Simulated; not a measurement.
# MgSnN: a trial structure relaxed

The task: take a trial cell of MgSnN to zero force and stress.

Program: an electronic-structure code. Level of theory: DFT PBE, scalar-relativistic, plane waves, PAW. These are calculated values, not measurements.

### Step 1. The system as given

It takes space group P4/mmm (No. 123, tetragonal). Conventional cell: a = 3.891 Å, b = 3.891 Å, c = 3.682 Å, α = 90.00°, β = 90.00°, γ = 90.00°. Mg (site symmetry 4/mmm) has 2 N at 1.84 Å as nearest neighbours. Sn (site symmetry 4/mmm) has 4 Mg at 2.75 Å as nearest neighbours. N (site symmetry 4/mmm) is surrounded by 2 Mg at 1.84 Å.

As a file:

```xyz
3
Lattice="3.8911 0.0000 0.0000 0.0000 3.8911 0.0000 0.0000 0.0000 3.6820" Properties=species:S:1:pos:R:3 pbc="T T T"
Mg    1.9456    1.9456    1.8410
Sn    0.0000    0.0000    1.8410
N     1.9456    1.9456    0.0000
```

Recipe of the guess: random cell by space group and Wyckoff sites (P4/mmm, No. 123). Lengths come from tabulated atomic sizes and are only a guess.

### Step 2. The guess as it stands, on a coarse mesh

Contents of input.yaml:

```yaml
crystal:
  lattice:
    - [3.89112916, 0.0, 0.0]
    - [0.0, 3.89112916, 0.0]
    - [0.0, 0.0, 3.68203648]
  atoms:
    - { symbol: Mg, position: [0.5, 0.5, 0.5] }
    - { symbol: Sn, position: [0.0, 0.0, 0.5] }
    - { symbol: "N", position: [0.5, 0.5, 0.0] }
basis:
  ecutwfc: 420
kpoints:
  mp_grid: { grid: [4, 4, 6] }
hamiltonian:
  xc: pbe
scf:
  occupations: { method: gaussian, width: 0.1 }
  lower_state_search: "off"
output:
  forces: true
  stress: true
  eigenvalues: true
```

Launch:

```sh
$ dft run input.yaml --threads 1 --pin off --max-ram 2560MiB --backend cpu --events-out ev --progress --plain --runs-dir out
```

Log, cut to the lines that bear on the results:

```text
[...]
SCF converged after 8 iterations
Free energy (F): -8328.877279 eV
[...]
E sigma→0 (E₀):  -8328.870790 eV
Entropy (-TS):   -0.012978 eV (-4.326 meV/atom)
Fermi energy:    7.779181 eV
[...]
--- Forces (eV/Å), atoms counted from 1 ---
  atom   1  Mg     0.00000000    -0.00000000     0.00000000
  atom   2  Sn    -0.00000000    -0.00000000     0.00000000
  atom   3  N      0.00000000    -0.00000000     0.00000000
[...]
--- Stress (GPa, compression-positive) ---
       10.269196       0.000000       0.000000
        0.000000      10.269196       0.000000
        0.000000       0.000000      13.933463
  P = ⅓ Tr σ = 11.4906 GPa (114.906 kbar)
--- Band table (eV; the first three rows and the last of 24) ---
  k-point 0: bands = ["-66.1578", "-32.9874", "-32.9874", "-32.7934", "-14.0145", "-13.9678", "-13.9501", "-13.9163", "-13.9163", "-5.4480", "0.0347", "5.5725", "5.9975", "5.9975", "10.7919", "10.7919", "11.7855", "11.8205", "13.1068"]
[...]
```

It took 1.8 s on 1 thread of Arm Neoverse V2, shared host; peak memory 0.3 GiB.

The probe gives pressure 11.5 GPa, largest force 0.00 eV/Å, gap on this mesh none (metal). A guess like this is first relaxed loosely on the coarse mesh.

(Continued in part 2 of 3.)
